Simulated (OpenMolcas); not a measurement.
# Fe⁴⁺ among point charges: CASSCF and CASPT2 levels and susceptibility, part 2 of 2

How does a field of 4 point charges split the states of Fe⁴⁺, and what χT follows?

OpenMolcas 26.06; ANO-RCC-VDZP, DKH2, active space 4 electrons in 5 orbitals (3d), orbitals: per spin and parity. Surroundings: 4 point charges of -3 e arranged as a tetrahedron (Td), 1.76 Å from the ion.

### Step 7. CASPT2: IPEA 0.25, imaginary shift 0.1 (closed shells correlated: 3s 3p)

a.inp

```
>>> COPY JOB001 $Project.JobIph
&CASPT2
Multistate=5 1 2 3 4 5
NoMult
Frozen=5
IPEA=0.25
Imaginary=0.1
MaxIter=60
WThr=0.0 0.3 0.05
PrWF=0.5
NoMix
>>> COPY JOB002 $Project.JobIph
&CASPT2
Multistate=45 1 2 3 4 5 6 7 8 9 10 11 12 13 14 15 16 17 18 19 20 21 22
23 24 25 26 27 28 29 30 31 32 33 34 35 36 37 38 39 40 41 42 43 44 45
NoMult
Frozen=5
IPEA=0.25
Imaginary=0.1
MaxIter=60
WThr=0.0 0.3 0.05
PrWF=0.5
NoMix
>>> COPY JOB003 $Project.JobIph
&CASPT2
Multistate=50 1 2 3 4 5 6 7 8 9 10 11 12 13 14 15 16 17 18 19 20 21 22
23 24 25 26 27 28 29 30 31 32 33 34 35 36 37 38 39 40 41 42 43 44 45 46
47 48 49 50
NoMult
Frozen=5
IPEA=0.25
Imaginary=0.1
MaxIter=60
WThr=0.0 0.3 0.05
PrWF=0.5
NoMix
```

Standard output:

```text
Orbital specifications:
      -----------------------

      Symmetry species                           1
                                                 a
      Frozen orbitals                            5
      Inactive orbitals                          4
      Active orbitals                            5
      Secondary orbitals                        20
      Deleted orbitals                           0
      Number of basis functions                 34
Type of calculation                        SS-CASPT2
      Fock operator                              state-specific
      IPEA shift                                 0.25
      Real shift                                 0.00
      Imaginary shift                            0.10
      The input orbitals will be transformed to quasi-canonical
Reference energy:       -1281.9434111609
      E2 (Non-variational):      -0.2323978867
      Shift correction:          -0.0000519186
      E2 (Variational):          -0.2324498053
      Total energy:           -1282.1758609662
      Residual norm:              0.0000001904
      Reference weight:           0.96829
      Contributions to the CASPT2 correlation energy
      Active & Virtual Only:         -0.0256742215
      One Inactive Excited:          -0.1153981767
      Two Inactive Excited:          -0.0913254885
Reference energy:       -1281.9434111609
      E2 (Non-variational):      -0.2323799903
      Shift correction:          -0.0000519531
      E2 (Variational):          -0.2324319434
      Total energy:           -1282.1758431043
      Residual norm:              0.0000001948
      Reference weight:           0.96829
      Contributions to the CASPT2 correlation energy
      Active & Virtual Only:         -0.0256664341
      One Inactive Excited:          -0.1153874314
      Two Inactive Excited:          -0.0913261247
::    CASPT2 Root  1     Total energy:  -1282.17586097
::    CASPT2 Root  2     Total energy:  -1282.17584310
::    CASPT2 Root  3     Total energy:  -1282.17587229
::    CASPT2 Root  4     Total energy:  -1282.16393408
::    CASPT2 Root  5     Total energy:  -1282.16400461
Orbital specifications:
      -----------------------

      Symmetry species                           1
                                                 a
      Frozen orbitals                            5
      Inactive orbitals                          4
      Active orbitals                            5
      Secondary orbitals                        20
      Deleted orbitals                           0
      Number of basis functions                 34
Type of calculation                        SS-CASPT2
      Fock operator                              state-specific
      IPEA shift                                 0.25
      Real shift                                 0.00
      Imaginary shift                            0.10
      The input orbitals will be transformed to quasi-canonical
Reference energy:       -1281.8265633056
      E2 (Non-variational):      -0.2333542525
      Shift correction:          -0.0000605070
      E2 (Variational):          -0.2334147596
      Total energy:           -1282.0599780651
      Residual norm:              0.0000004286
      Reference weight:           0.96782
      Contributions to the CASPT2 correlation energy
      Active & Virtual Only:         -0.0252143540
      One Inactive Excited:          -0.1198769674
      Two Inactive Excited:          -0.0882629311
Reference energy:       -1281.8265633056
      E2 (Non-variational):      -0.2340453600
      Shift correction:          -0.0000616235
      E2 (Variational):          -0.2341069835
      Total energy:           -1282.0606702890
      Residual norm:              0.0000004758
      Reference weight:           0.96759
      Contributions to the CASPT2 correlation energy
      Active & Virtual Only:         -0.0254161614
      One Inactive Excited:          -0.1202399674
      Two Inactive Excited:          -0.0883892312
::    CASPT2 Root  1     Total energy:  -1282.05997807
::    CASPT2 Root  2     Total energy:  -1282.06067029
::    CASPT2 Root  3     Total energy:  -1282.06069692
::    CASPT2 Root  4     Total energy:  -1282.05568365
::    CASPT2 Root  5     Total energy:  -1282.05584022
::    CASPT2 Root  6     Total energy:  -1282.05636953
::    CASPT2 Root  7     Total energy:  -1282.05375873
::    CASPT2 Root  8     Total energy:  -1282.05383463
::    CASPT2 Root  9     Total energy:  -1282.05279369
::    CASPT2 Root 10     Total energy:  -1282.04850809
::    CASPT2 Root 11     Total energy:  -1282.04816836
::    CASPT2 Root 12     Total energy:  -1282.05058789
::    CASPT2 Root 13     Total energy:  -1282.05059685
::    CASPT2 Root 14     Total energy:  -1282.05056629
::    CASPT2 Root 15     Total energy:  -1282.04456148
::    CASPT2 Root 16     Total energy:  -1282.04459783
::    CASPT2 Root 17     Total energy:  -1282.04452988
::    CASPT2 Root 18     Total energy:  -1282.03865549
::    CASPT2 Root 19     Total energy:  -1282.03954647
::    CASPT2 Root 20     Total energy:  -1282.03855587
::    CASPT2 Root 21     Total energy:  -1282.03986628
::    CASPT2 Root 22     Total energy:  -1282.03484850
::    CASPT2 Root 23     Total energy:  -1282.03483780
::    CASPT2 Root 24     Total energy:  -1282.03483506
::    CASPT2 Root 25     Total energy:  -1282.02818925
::    CASPT2 Root 26     Total energy:  -1282.02797467
::    CASPT2 Root 27     Total energy:  -1282.02094567
::    CASPT2 Root 28     Total energy:  -1282.02097654
::    CASPT2 Root 29     Total energy:  -1282.02095305
::    CASPT2 Root 30     Total energy:  -1282.02205166
Orbital specifications:
      -----------------------

      Symmetry species                           1
                                                 a
      Frozen orbitals                            5
      Inactive orbitals                          4
      Active orbitals                            5
      Secondary orbitals                        20
      Deleted orbitals                           0
      Number of basis functions                 34
Type of calculation                        SS-CASPT2
      Fock operator                              state-specific
      IPEA shift                                 0.25
      Real shift                                 0.00
      Imaginary shift                            0.10
      The input orbitals will be transformed to quasi-canonical
Reference energy:       -1281.7753105405
      E2 (Non-variational):      -0.2321705503
      Shift correction:          -0.0000483976
      E2 (Variational):          -0.2322189478
      Total energy:           -1282.0075294883
      Residual norm:              0.0000000539
      Reference weight:           0.96932
      Contributions to the CASPT2 correlation energy
      Active & Virtual Only:         -0.0243119203
      One Inactive Excited:          -0.1203454895
      Two Inactive Excited:          -0.0875131405
Reference energy:       -1281.7686891848
      E2 (Non-variational):      -0.2360099931
      Shift correction:          -0.0000568809
      E2 (Variational):          -0.2360668739
      Total energy:           -1282.0047560587
      Residual norm:              0.0000001726
      Reference weight:           0.96763
      Contributions to the CASPT2 correlation energy
      Active & Virtual Only:         -0.0243716481
      One Inactive Excited:          -0.1257074393
      Two Inactive Excited:          -0.0859309057
::    CASPT2 Root  1     Total energy:  -1282.00752949
::    CASPT2 Root  2     Total energy:  -1282.00475606
::    CASPT2 Root  3     Total energy:  -1282.00425783
::    CASPT2 Root  4     Total energy:  -1282.00461968
::    CASPT2 Root  5     Total energy:  -1281.99714030
::    CASPT2 Root  6     Total energy:  -1281.99707170
::    CASPT2 Root  7     Total energy:  -1281.99695003
::    CASPT2 Root  8     Total energy:  -1281.99566206
::    CASPT2 Root  9     Total energy:  -1281.99577643
::    CASPT2 Root 10     Total energy:  -1281.98904192
::    CASPT2 Root 11     Total energy:  -1281.98753745
::    CASPT2 Root 12     Total energy:  -1281.98852237
::    CASPT2 Root 13     Total energy:  -1281.98847479
::    CASPT2 Root 14     Total energy:  -1281.99860730
::    CASPT2 Root 15     Total energy:  -1281.99612822
::    CASPT2 Root 16     Total energy:  -1281.99610059
::    CASPT2 Root 17     Total energy:  -1281.99649203
::    CASPT2 Root 18     Total energy:  -1281.98781636
::    CASPT2 Root 19     Total energy:  -1281.98763869
::    CASPT2 Root 20     Total energy:  -1281.98500676
::    CASPT2 Root 21     Total energy:  -1281.98500577
::    CASPT2 Root 22     Total energy:  -1281.98510601
::    CASPT2 Root 23     Total energy:  -1281.98160313
::    CASPT2 Root 24     Total energy:  -1281.95530995
::    CASPT2 Root 25     Total energy:  -1281.95520719
::    CASPT2 Root 26     Total energy:  -1281.95554252
::    CASPT2 Root 27     Total energy:  -1281.94156960
::    CASPT2 Root 28     Total energy:  -1281.94142670
::    CASPT2 Root 29     Total energy:  -1281.92248658
::    CASPT2 Root 30     Total energy:  -1281.91879660
```

This run took 8.5 s in all on 1 thread of Arm Neoverse V1, shared host.

SS-CASPT2: lowest energy less the reference's lowest, -0.2324 hartree; reference weights 0.955 to 0.969.

States without spin-orbit coupling:

| state | degeneracy | E (cm-1) | free-ion L (%) |
| --- | --- | --- | --- |
| 5T2 | 3 | 0 | D (100) |
| 5E | 2 | 2609 | D (100) |
| 3T1 | 3 | 25330 | H (85) |
| 3T2 | 3 | 26314 | H (94) |
| 3T1 | 3 | 26863 | H (79) |
| 3T1 | 3 | 27495 | P (70) |
| 3E | 2 | 27988 | H (98) |
| 3T2 | 3 | 28816 | F (70) |
| 3A2 | 1 | 29847 | F (100) |
| 3T1 | 3 | 30055 | F (59) |
| 3T2 | 3 | 30950 | G (75) |
| 3E | 2 | 32433 | G (98) |
| 3A1 | 1 | 33757 | G (100) |
| 3T1 | 3 | 33997 | G (82) |
| 1A1 | 1 | 36944 | I (62) |
| 1T1 | 3 | 37599 | I (78) |
| 3T2 | 3 | 38556 | D (99) |
| 1A1 | 1 | 38902 | G (57) |
| 1T2 | 3 | 39243 | I (98) |
| 1T1 | 3 | 39422 | G (78) |
| 1E | 2 | 39536 | I (56) |
| 3E | 2 | 40148 | D (99) |
| 1A2 | 1 | 41002 | I (100) |
| 1T2 | 3 | 41191 | I (92) |

With spin-orbit coupling:

```json
{"E (cm-1)": "0", "Degeneracy": "1", "Label": "A1", "2S+1": "5"}
{"E (cm-1)": "82", "Degeneracy": "3", "Label": "T1", "2S+1": "5"}
{"E (cm-1)": "160", "Degeneracy": "3", "Label": "T2", "2S+1": "5"}
{"E (cm-1)": "500", "Degeneracy": "2", "Label": "E", "2S+1": "5"}
{"E (cm-1)": "560", "Degeneracy": "3", "Label": "T1", "2S+1": "5"}
{"E (cm-1)": "830", "Degeneracy": "3", "Label": "T2", "2S+1": "5"}
{"E (cm-1)": "3070", "Degeneracy": "1", "Label": "A2", "2S+1": "5"}
{"E (cm-1)": "3110", "Degeneracy": "3", "Label": "T2", "2S+1": "5"}
{"E (cm-1)": "3140", "Degeneracy": "2", "Label": "E", "2S+1": "5"}
{"E (cm-1)": "3170", "Degeneracy": "3", "Label": "T1", "2S+1": "5"}
{"E (cm-1)": "3200", "Degeneracy": "1", "Label": "A1", "2S+1": "5"}
{"E (cm-1)": "25130", "Degeneracy": "1", "Label": "A1", "2S+1": "3"}
{"E (cm-1)": "25540", "Degeneracy": "3", "Label": "T1", "2S+1": "3"}
{"E (cm-1)": "25810", "Degeneracy": "2", "Label": "E", "2S+1": "3"}
{"E (cm-1)": "25910", "Degeneracy": "3", "Label": "T2", "2S+1": "3"}
{"E (cm-1)": "26570", "Degeneracy": "3", "Label": "T1", "2S+1": "3"}
{"E (cm-1)": "26700", "Degeneracy": "2", "Label": "E", "2S+1": "3"}
{"E (cm-1)": "26820", "Degeneracy": "1", "Label": "A1", "2S+1": "3"}
{"E (cm-1)": "26870", "Degeneracy": "3", "Label": "T2", "2S+1": "3"}
{"E (cm-1)": "26980", "Degeneracy": "1", "Label": "A2", "2S+1": "3"}
{"E (cm-1)": "27130", "Degeneracy": "3", "Label": "T2", "2S+1": "3"}
{"E (cm-1)": "27140", "Degeneracy": "2", "Label": "E", "2S+1": "3"}
{"E (cm-1)": "27220", "Degeneracy": "3", "Label": "T1", "2S+1": "3"}
{"E (cm-1)": "27490", "Degeneracy": "3", "Label": "T1", "2S+1": "3"}
```

Powder χT (cm³ K/mol): 0.04 at 2 K, 0.11 at 5 K, 0.21 at 10 K, 0.43 at 20 K, 0.94 at 50 K, 1.32 at 100 K, 1.51 at 150 K, 1.67 at 200 K, 1.80 at 250 K, 1.91 at 300 K.

### Step 8. The methods side by side

A. CASSCF
B. SS-CASPT2, IPEA 0.25, imaginary shift 0.1 (closed shells correlated: 3s 3p)

| method | ground state | first state of that spin (cm-1) | first gap with spin-orbit (cm-1) | χT at 300 K |
| --- | --- | --- | --- | --- |
| A | 5T2 | 5E 2335 | 85.7 | 1.89 |
| B | 5T2 | 5E 2609 | 81.6 | 1.91 |

### Step 9. What came out

What follows sums up all 2 parts.

| quantity | value |
| --- | --- |
| method | SS-CASPT2, IPEA 0.25, imaginary shift 0.1 (closed shells correlated: 3s 3p) |
| spin-free ground state | 5T2, 3-fold in its orbital part |
| first state of the same spin within the active space | 5E at 2610 cm⁻¹ |
| lowest level | 1-fold A1 |
| next level | 81.6 cm⁻¹ |
| χT at 300 K | 1.91 cm³ K/mol |
| effective moment at 300 K | 3.91 μB |

Cost by method:

| method | time of its own steps | time with the reference |
| --- | --- | --- |
| A. CASSCF | 23 s | 23 s |
| B. SS-CASPT2, IPEA 0.25, imaginary shift 0.1, +3s 3p | 8.5 s | 32 s |

Times are of one thread on a shared host.

The spin-free ground state (5T2) comes to 100 % from free-ion D terms and keeps the highest spin of the shell. χT at 300 K is 1.91, against 3.01 cm³ K/mol for the spin alone, so spin-orbit coupling lowers it. An active space of the d shell alone favours high spin; real ions in strong fields can be low spin. CASPT2 does not keep the components of a term degenerate, and the means are used. The field of point charges can differ much from that of real complexes. Point charges carry no covalency, so the field is a model and not that of real ligands.
